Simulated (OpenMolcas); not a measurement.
# Ir²⁺ among point charges: CASSCF and CASPT2 levels and susceptibility

How does a field of 4 point charges split the states of Ir²⁺, and what χT follows?

Program: OpenMolcas 26.06. Level of theory: state-averaged CASSCF and CASPT2, spin-orbit coupling by RASSI with atomic mean-field integrals. These are calculated values, not measurements, unless marked.

## (1) What is computed

* Species: Ir²⁺ (iridium, Z = 77, 75 electrons)
* Basis: ANO-RCC-VDZP [7s6p4d2f], 59 functions
* Scalar Hamiltonian: DKH2, point nucleus
* Inactive shells: 1s 2s 2p 3s 3p 3d 4s 4p 4d 4f 5s 5p
* Active space: 7 electrons in 5 orbitals (5d)
* Some configurations of this space: 5d7
* Orbitals: optimised for each spin and parity, averaged over all roots

Outer shells as boxes (Hund's rule):

5d7
```
5d [↑↓][↑↓][↑ ][↑ ][↑ ]
```

The ion sits among 4 point charges of -2 e arranged as a tetrahedron (Td), 2.13 Å from the ion.

The work runs as a chain of OpenMolcas steps in one folder; each step below is one input file. Labels, J, g values, rates, χT and fits are worked out afterwards by a script from the matrices that RASSI stores.

## (2) Basis and integrals

a.inp

```
&GATEWAY
Coord
1

Ir 0.0 0.0 0.0
Basis=ANO-RCC-VDZP
Group=NoSym
NoMove
AngMom=0.0 0.0 0.0
AMFI
XField
4 Angstrom 0
1.229756 1.229756 1.229756 -2.000000
1.229756 -1.229756 -1.229756 -2.000000
-1.229756 1.229756 -1.229756 -2.000000
-1.229756 -1.229756 1.229756 -2.000000
&SEWARD
```

Launch:

```bash
> OMP_NUM_THREADS=1 MOLCAS_MEM=1689 MOLCAS_PROJECT=a pymolcas a.inp > a.log
```

What it wrote:

```text
Basis set label: IR.ANO-RCC...7S6P4D2F.

      Electronic valence basis set:
      ------------------
      Associated Effective Charge  77.000000 au
      Associated Actual Charge     77.000000 au
      Nuclear Model: Point charge

      Shell  nPrim  nBasis  Cartesian Spherical Contaminant
         s      24       7        X
         p      21       6        X
         d      15       4                 X
         f      11       2                 X
                  Relativistic Douglas-Kroll-Hess integrals:
                    - DKH order of Hamiltonian: 2
                    - DKH order of Properties : 0
                  Atomic mean-field integrals
```

## (3) Reference wave functions, quartets, 10 roots

a.inp

```
&RASSCF
FileOrb=start.orb
Symmetry=1
Spin=4
nActEl=7 0 0
Inactive=34
Ras2=5
CIRoot=10 10 1
SDav=10
CIMx=300
Iter=120 100
PrWF=0.3
OrbListing=Nothing
MaxOrb=0
>>> COPY $Project.JobIph JOB001
```

start.orb holds the contracted functions of the basis, ordered by shell, or the orbitals of the step before.

What it wrote:

```text
Wave function specifications:
      -----------------------------

      Number of closed shell electrons          68
      Number of electrons in active shells       7
      Max number of holes in RAS1 space          0
      Max nr of electrons in RAS3 space          0
      Number of inactive orbitals               34
      Number of active orbitals                  5
      Number of secondary orbitals              20
      Spin quantum number                      1.5
      State symmetry                             1
Orbital specifications:
      -----------------------

      Symmetry species                           1
                                                 a
      Frozen orbitals                            0
      Inactive orbitals                         34
      Active orbitals                            5
      RAS1 orbitals                              0
      RAS2 orbitals                              5
      RAS3 orbitals                              0
      Secondary orbitals                        20
      Deleted orbitals                           0
      Number of basis functions                 59
      Number of CSFs                            10
      Number of root(s) required                10
      Iter CI   SX   CI       RASSCF       Energy    max ROT     max BLB   max BLB  Level Ln srch  Step   QN
          iter iter root      energy       change     param      element    value   shift minimum  type update
 Nr of preliminary CI iterations:   1
      Total energies have been shifted. Add               -17000.00 au
        1   1    7    0  -813.70838853    0.00E+00  -7.30E-02   38  51 1  1.60E-01*  0.14   0.00    SX    NO
        2   1    7    0  -813.77764178   -6.93E-02*  4.41E-02   34  47 1  7.14E-02*  0.20   0.00    SX    NO
        3   1    7    0  -813.78967999   -1.20E-02*  1.51E-02   33  46 1 -3.42E-02*  0.16   0.00    SX    NO
        4   1    7    0  -813.79257860   -2.90E-03*  1.10E-02   33  46 1  1.77E-02*  0.18   0.00    SX    NO
        5   1    7    0  -813.79333154   -7.53E-04*  3.17E-03   32  45 1 -1.14E-02*  0.17   0.75    QN   YES
        6   1    6    0  -813.79358884   -2.57E-04*  3.12E-03   35  44 1  2.12E-03*  0.17   1.30    QN   YES
        7   1    5    0  -813.79361905   -3.02E-05*  5.96E-04   36  42 1  3.39E-04*  0.17   1.13    QN   YES
        8   1    5    0  -813.79361994   -8.96E-07*  4.30E-05   36  49 1 -8.46E-05   0.17   1.09    QN   YES
        9   1    4    0  -813.79361996   -1.78E-08*  9.94E-06   36  49 1 -1.34E-05   0.17   1.16    QN   YES
       10   1    4    0  -813.79361996   -8.44E-10   1.97E-06   37  50 1  3.15E-06   0.17   1.14    QN   YES
      Convergence after 10 iterations
       11   1    4    0  -813.79361996   -4.73E-11   1.97E-06   25  54 1  3.60E-07   0.17   1.14    QN   YES
      Natural orbitals and occupation numbers for root  1
      sym 1:   1.000000   1.000000   2.000000   1.000000   2.000000
      Natural orbitals and occupation numbers for root  2
      sym 1:   1.281913   1.000000   1.718087   1.718087   1.281913
      Natural orbitals and occupation numbers for root  3
      sym 1:   1.883534   1.000000   1.883534   1.116466   1.116466
::    RASSCF root number  1 Total energy: -17813.82719469
::    RASSCF root number  2 Total energy: -17813.81232995
::    RASSCF root number  3 Total energy: -17813.81232995
::    RASSCF root number  4 Total energy: -17813.81232995
::    RASSCF root number  5 Total energy: -17813.80183750
::    RASSCF root number  6 Total energy: -17813.80183750
::    RASSCF root number  7 Total energy: -17813.80183750
::    RASSCF root number  8 Total energy: -17813.75550085
::    RASSCF root number  9 Total energy: -17813.75550085
::    RASSCF root number 10 Total energy: -17813.75550085
```

## (4) CASSCF: doublets, 40 roots

a.inp

```
&RASSCF
FileOrb=start.orb
Symmetry=1
Spin=2
nActEl=7 0 0
Inactive=34
Ras2=5
CIRoot=40 40 1
SDav=40
CIMx=300
Iter=120 100
PrWF=0.3
OrbListing=Nothing
MaxOrb=0
>>> COPY $Project.JobIph JOB002
```

Launch:

```bash
> OMP_NUM_THREADS=1 MOLCAS_MEM=1689 MOLCAS_PROJECT=a pymolcas a.inp > a.log
```

What it wrote:

```text
Wave function specifications:
      -----------------------------

      Number of closed shell electrons          68
      Number of electrons in active shells       7
      Max number of holes in RAS1 space          0
      Max nr of electrons in RAS3 space          0
      Number of inactive orbitals               34
      Number of active orbitals                  5
      Number of secondary orbitals              20
      Spin quantum number                      0.5
      State symmetry                             1
Orbital specifications:
      -----------------------

      Symmetry species                           1
                                                 a
      Frozen orbitals                            0
      Inactive orbitals                         34
      Active orbitals                            5
      RAS1 orbitals                              0
      RAS2 orbitals                              5
      RAS3 orbitals                              0
      Secondary orbitals                        20
      Deleted orbitals                           0
      Number of basis functions                 59
      Number of CSFs                            40
      Number of root(s) required                40
      Iter CI   SX   CI       RASSCF       Energy    max ROT     max BLB   max BLB  Level Ln srch  Step   QN
          iter iter root      energy       change     param      element    value   shift minimum  type update
 Nr of preliminary CI iterations:   1
      Total energies have been shifted. Add               -17000.00 au
        1   1    7    0  -813.71019764    0.00E+00  -3.91E-03   38  51 1 -6.88E-03*  0.17   0.00    SX    NO
        2   1    6    0  -813.71038381   -1.86E-04*  1.01E-03   32  45 1 -5.22E-03*  0.17   0.00    SX    NO
        3   1    6    0  -813.71040289   -1.91E-05*  7.12E-04   30  54 1 -2.05E-03*  0.17   0.00    SX    NO
        4   1    6    0  -813.71040825   -5.36E-06*  3.73E-04   32  45 1 -1.34E-03*  0.17   0.00    SX    NO
        5   1    6    0  -813.71040998   -1.73E-06*  1.44E-04   32  45 1  7.13E-04*  0.17   0.64    QN   YES
        6   1    4    0  -813.71041083   -8.51E-07* -2.70E-05   38  43 1  2.83E-05   0.17   1.01    QN   YES
        7   1    4    0  -813.71041084   -4.65E-09  -2.28E-05   38  43 1  1.29E-05   0.17   1.88    QN   YES
      Convergence after  7 iterations
        8   1    4    0  -813.71041084   -1.30E-09  -2.28E-05   32  42 1 -7.91E-07   0.17   1.88    QN   YES
      Natural orbitals and occupation numbers for root  1
      sym 1:   1.072582   1.072940   1.918411   1.133883   1.802184
      Natural orbitals and occupation numbers for root  2
      sym 1:   1.123694   1.082872   1.842536   1.060058   1.890839
      Natural orbitals and occupation numbers for root  3
      sym 1:   1.083039   1.123785   1.842185   1.059908   1.891083
::    RASSCF root number  1 Total energy: -17813.75951071
::    RASSCF root number  2 Total energy: -17813.75951071
::    RASSCF root number  3 Total energy: -17813.75951071
::    RASSCF root number  4 Total energy: -17813.75804070
::    RASSCF root number  5 Total energy: -17813.75804070
::    RASSCF root number  6 Total energy: -17813.75559271
::    RASSCF root number  7 Total energy: -17813.74995929
::    RASSCF root number  8 Total energy: -17813.74995929
::    RASSCF root number  9 Total energy: -17813.74995929
::    RASSCF root number 10 Total energy: -17813.73837190
::    RASSCF root number 11 Total energy: -17813.73837190
::    RASSCF root number 12 Total energy: -17813.73837190
::    RASSCF root number 13 Total energy: -17813.73772434
::    RASSCF root number 14 Total energy: -17813.73772434
::    RASSCF root number 15 Total energy: -17813.73772434
::    RASSCF root number 16 Total energy: -17813.73361307
::    RASSCF root number 17 Total energy: -17813.73361307
::    RASSCF root number 18 Total energy: -17813.72916725
::    RASSCF root number 19 Total energy: -17813.72916725
::    RASSCF root number 20 Total energy: -17813.72916725
::    RASSCF root number 21 Total energy: -17813.72598977
::    RASSCF root number 22 Total energy: -17813.72598977
::    RASSCF root number 23 Total energy: -17813.72598977
::    RASSCF root number 24 Total energy: -17813.72085080
::    RASSCF root number 25 Total energy: -17813.72085080
::    RASSCF root number 26 Total energy: -17813.72085080
::    RASSCF root number 27 Total energy: -17813.71410696
::    RASSCF root number 28 Total energy: -17813.71410696
::    RASSCF root number 29 Total energy: -17813.68488614
::    RASSCF root number 30 Total energy: -17813.67967635
```

## (5) State interaction with spin-orbit coupling

a.inp

```
&RASSI
NrOfJobIphs=2 10 40
1 2 3 4 5 6 7 8 9 10
1 2 3 4 5 6 7 8 9 10 11 12 13 14 15 16 17 18 19 20 21 22 23 24 25 26 27
28 29 30 31 32 33 34 35 36 37 38 39 40
IphNames
JOB001
JOB002
EJob
SpinOrbit
DIPRint=1.0
SOCoupling=1000.0
Subsets=2
Property=9
'ANGMOM' 1 'ANGMOM' 2 'ANGMOM' 3 'MLTPL  1' 1 'MLTPL  1' 2 'MLTPL  1' 3
'AMFI' 1 'AMFI' 2 'AMFI' 3
SOProperty=3
'ANGMOM' 1 'ANGMOM' 2 'ANGMOM' 3
```

What it wrote:

```text
SPIN-FREE ENERGIES:
  (Shifted by EMIN (a.u.) =     -17813.8271946950)

 SF State       Relative EMIN(au)   Rel lowest level(eV)    D:o, cm**(-1)      L_eff

     1             0.0000000000        0.0000000000              0.0000         3.0
     2             0.0148647408        0.4044902040           3262.4335         2.9
     3             0.0148647408        0.4044902040           3262.4335         2.9
     4             0.0148647408        0.4044902040           3262.4335         2.9
     5             0.0253571986        0.6900045242           5565.2618         2.9
     6             0.0253571986        0.6900045242           5565.2618         2.9
     7             0.0253571986        0.6900045242           5565.2618         2.9
    11             0.0676839890        1.8417751662          14854.9185         3.9
    12             0.0676839890        1.8417751662          14854.9185         3.9
    13             0.0676839890        1.8417751662          14854.9185         3.9
    14             0.0691539920        1.8817759875          15177.5469         3.9
    15             0.0691539920        1.8817759875          15177.5469         3.9
    16             0.0716019816        1.9483891767          15714.8185         3.9
     8             0.0716938438        1.9508888759          15734.9799         1.0
     9             0.0716938438        1.9508888759          15734.9799         1.0
    10             0.0716938438        1.9508888759          15734.9799         1.0
    17             0.0772354082        2.1016825235          16951.2127         3.8
    18             0.0772354082        2.1016825235          16951.2127         3.8
    19             0.0772354082        2.1016825235          16951.2127         3.8
    20             0.0888227930        2.4169913281          19494.3498         4.0
    21             0.0888227930        2.4169913281          19494.3498         4.0
    22             0.0888227930        2.4169913281          19494.3498         4.0
    23             0.0894703584        2.4346124805          19636.4739         4.5
    24             0.0894703584        2.4346124805          19636.4739         4.5
    25             0.0894703584        2.4346124805          19636.4739         4.5
    26             0.0935816245        2.5464857304          20538.7925         3.9
    27             0.0935816245        2.5464857304          20538.7925         3.9
    28             0.0980274448        2.6674626633          21514.5373         3.4
    29             0.0980274448        2.6674626633          21514.5373         3.4
    30             0.0980274448        2.6674626633          21514.5373         3.4
    31             0.1012049268        2.7539263524          22211.9140         4.5
    32             0.1012049268        2.7539263524          22211.9140         4.5
    33             0.1012049268        2.7539263524          22211.9140         4.5
    34             0.1063438917        2.8937647127          23339.7864         2.8
    35             0.1063438917        2.8937647127          23339.7864         2.8
    36             0.1063438917        2.8937647127          23339.7864         2.8
    37             0.1130877346        3.0772740263          24819.8889         3.5
    38             0.1130877346        3.0772740263          24819.8889         3.5
    39             0.1423085570        3.8724131111          31233.1181         2.9
    40             0.1475183424        4.0141785924          32376.5338         2.9
Eigenvalues of complex Hamiltonian:
   -----------------------------------
  (Shifted by EMIN (a.u.) =     -17813.8271946950)

 SO State       Relative EMIN(au)   Rel lowest level(eV)    D:o, cm**(-1)     J-value

     1            -0.0271766252        0.0000000005              0.0000         3.7
     2            -0.0271766253        0.0000000000              0.0000         3.3
     3            -0.0271766252        0.0000000005              0.0000         3.7
     4            -0.0271766253        0.0000000000              0.0000         3.3
     5            -0.0183494988        0.2401983463           1937.3303         3.5
     6            -0.0183494989        0.2401983456           1937.3303         3.6
     7            -0.0183494988        0.2401983463           1937.3303         3.5
     8            -0.0183494989        0.2401983456           1937.3303         3.6
     9            -0.0156276537        0.3142635257           2534.7063         3.5
    10            -0.0156276537        0.3142635257           2534.7063         3.5
    11             0.0119429126        1.0644968541           8585.7461         2.6
    12             0.0119429126        1.0644968544           8585.7462         2.5
    13             0.0119429126        1.0644968541           8585.7461         2.6
    14             0.0119429126        1.0644968544           8585.7462         2.5
    15             0.0139444459        1.1189613500           9025.0319         2.7
    16             0.0139444459        1.1189613500           9025.0319         2.7
    17             0.0142739749        1.1279282901           9097.3552         2.7
    18             0.0142739749        1.1279282901           9097.3552         2.7
    19             0.0245482314        1.4075050526          11352.2938         2.2
    20             0.0245482314        1.4075050534          11352.2938         1.9
    21             0.0245482314        1.4075050534          11352.2938         1.9
    22             0.0245482314        1.4075050526          11352.2938         2.2
    23             0.0268029075        1.4688579164          11847.1381         2.0
    24             0.0268029075        1.4688579164          11847.1381         2.0
    25             0.0303363267        1.5650071504          12622.6339         1.4
    26             0.0303363267        1.5650071510          12622.6339         1.5
    27             0.0303363267        1.5650071504          12622.6339         1.4
    28             0.0303363267        1.5650071510          12622.6339         1.5
    29             0.0481297247        2.0491901752          16527.8334         1.2
    30             0.0481297247        2.0491901752          16527.8334         1.2
    31             0.0481297247        2.0491901764          16527.8334         1.4
    32             0.0481297247        2.0491901764          16527.8334         1.4
    33             0.0512824690        2.1349807176          17219.7808         3.5
    34             0.0512824690        2.1349807176          17219.7808         3.5
    35             0.0538153903        2.2039050192          17775.6928         3.0
    36             0.0538153903        2.2039050173          17775.6928         2.9
    37             0.0538153903        2.2039050192          17775.6928         3.0
    38             0.0538153903        2.2039050173          17775.6928         2.9
    39             0.0560889981        2.2657730392          18274.6920         2.8
    40             0.0560889982        2.2657730405          18274.6920         2.7
    41             0.0560889981        2.2657730392          18274.6920         2.8
Weights of the five most important spin-orbit-free states for each spin-orbit state.

 SO State  Total energy (au)           Spin-free states, spin, and weights
 -------------------------------------------------------------------------------------------------------
    1        -0.027177       1 1.5  0.5149    2 1.5  0.1460    4 1.5  0.1006    3 1.5  0.0912   19 0.5  0.0434
    2        -0.027177       1 1.5  0.5149    3 1.5  0.1338    4 1.5  0.1231    2 1.5  0.0810   17 0.5  0.0459
    3        -0.027177       1 1.5  0.5149    2 1.5  0.1442    4 1.5  0.1022    3 1.5  0.0915   19 0.5  0.0439
    4        -0.027177       1 1.5  0.5149    3 1.5  0.1341    4 1.5  0.1245    2 1.5  0.0792   17 0.5  0.0461
    5        -0.018349       2 1.5  0.2003    3 1.5  0.1821    5 1.5  0.1795    4 1.5  0.1471    7 1.5  0.1121
    6        -0.018349       4 1.5  0.2059    6 1.5  0.1817    3 1.5  0.1710    2 1.5  0.1527    7 1.5  0.1077
    7        -0.018349       2 1.5  0.2003    3 1.5  0.1821    5 1.5  0.1795    4 1.5  0.1472    7 1.5  0.1121
    8        -0.018349       4 1.5  0.2059    6 1.5  0.1817    3 1.5  0.1710    2 1.5  0.1527    7 1.5  0.1077
    9        -0.015628       5 1.5  0.2005    6 1.5  0.2005    7 1.5  0.2005    3 1.5  0.0781    4 1.5  0.0781
   10        -0.015628       5 1.5  0.2005    6 1.5  0.2005    7 1.5  0.2005    3 1.5  0.0781    4 1.5  0.0781
   11         0.011943       1 1.5  0.3224    5 1.5  0.1570    6 1.5  0.1460    2 1.5  0.0798    3 1.5  0.0783
   12         0.011943       1 1.5  0.3224    7 1.5  0.1832    6 1.5  0.0928    4 1.5  0.0836    5 1.5  0.0817
```

Time for these steps: 8.2 s (1 thread, shared host).

Spin-free states, with their symmetry labels:

| state | degeneracy | E (cm-1) | free-ion L (%) |
| --- | --- | --- | --- |
| 4A2 | 1 | 0 | F (100) |
| 4T2 | 3 | 3262 | F (100) |
| 4T1 | 3 | 5565 | F (98) |
| 2T1 | 3 | 14855 | G (73) |
| 2E | 2 | 15178 | G (83) |
| 2A1 | 1 | 15715 | G (100) |
| 4T1 | 3 | 15735 | P (98) |
| 2T2 | 3 | 16951 | G (93) |
| 2T1 | 3 | 19494 | H (56) |
| 2T2 | 3 | 19636 | H (81) |
| 2E | 2 | 20539 | H (55) |
| 2T1 | 3 | 21515 | P (49) |
| 2T1 | 3 | 22212 | H (81) |
| 2T2 | 3 | 23340 | D (75) |
| 2E | 2 | 24820 | D (51) |
| 2A2 | 1 | 31233 | F (100) |
| 2T2 | 3 | 32377 | F (98) |
| 2T1 | 3 | 32966 | F (98) |
| 2E | 2 | 49161 | D (100) |
| 2T2 | 3 | 49621 | D (98) |

With spin-orbit coupling:

```csv
E (cm-1),Degeneracy,Label,2S+1,g
0.0,4,Γ8,4,
1937,4,Γ8,4,
2535,2,Γ6,4,4.32 4.32 4.32
8586,4,Γ8,4,
9025,2,Γ6,4,2.47 2.47 2.47
9097,2,Γ7,4,3.90 3.90 3.90
11352,4,Γ8,4,
11847,2,Γ7,4,2.00 2.00 2.00
12623,4,Γ8,4,
16528,4,Γ8,4,
17220,2,Γ6,2,3.66 3.66 3.66
17776,4,Γ8,2,
18275,4,Γ8,4,
19081,2,Γ7,4,2.53 2.53 2.53
19752,4,Γ8,2,
21640,2,Γ6,4,2.04 2.04 2.04
23375,4,Γ8,2,
24097,2,Γ7,2,3.75 3.75 3.75
24157,2,Γ6,2,2.22 2.22 2.22
24808,4,Γ8,2,
24914,2,Γ7,2,2.15 2.15 2.15
24934,4,Γ8,2,
25818,2,Γ6,2,3.20 3.20 3.20
28251,4,Γ8,2,
```

Principal g values are given for doublets only; a zero marks a field direction without first-order Zeeman splitting.

Powder χT (cm³ K/mol): 3.95 at 2 K, 3.95 at 5 K, 3.96 at 10 K, 3.96 at 20 K, 3.99 at 50 K, 4.03 at 100 K, 4.07 at 150 K, 4.12 at 200 K, 4.16 at 250 K, 4.20 at 300 K.

Orbitals of the lowest block (energies include the constant potential of the surroundings):

| shell | space | energy (hartree) | mean occupation | ⟨r²⟩ (bohr²) |
| --- | --- | --- | --- | --- |
| 1s | inactive | -2804.9588 | 2.000 | 0.000388 |
| 2s | inactive | -495.4080 | 2.000 | 0.00633 |
| 2p | inactive | -432.2758 | 6.000 | 0.00529 |
| 3s | inactive | -117.3207 | 2.000 | 0.0413 |
| 3p | inactive | -98.4154 | 6.000 | 0.0421 |
| 3d | inactive | -76.5959 | 10.000 | 0.0352 |
| 4s | inactive | -25.2983 | 2.000 | 0.203 |
| 4p | inactive | -18.9521 | 6.000 | 0.229 |
| 4d | inactive | -10.8055 | 10.000 | 0.264 |
| 4f | inactive | -1.7441 | 14.000 | 0.343 |
| 5s | inactive | -2.9437 | 2.000 | 1.11 |
| 5p | inactive | -1.1897 | 6.000 | 1.47 |
| 5d | RAS2 |  | 7.000 | 3.32 |

(Part 1 of 2 ends here.)

Timing: of two timed runs behind this, the shorter took 8 s of wall time and the longer 8.2 s, on one thread (processor not recorded).
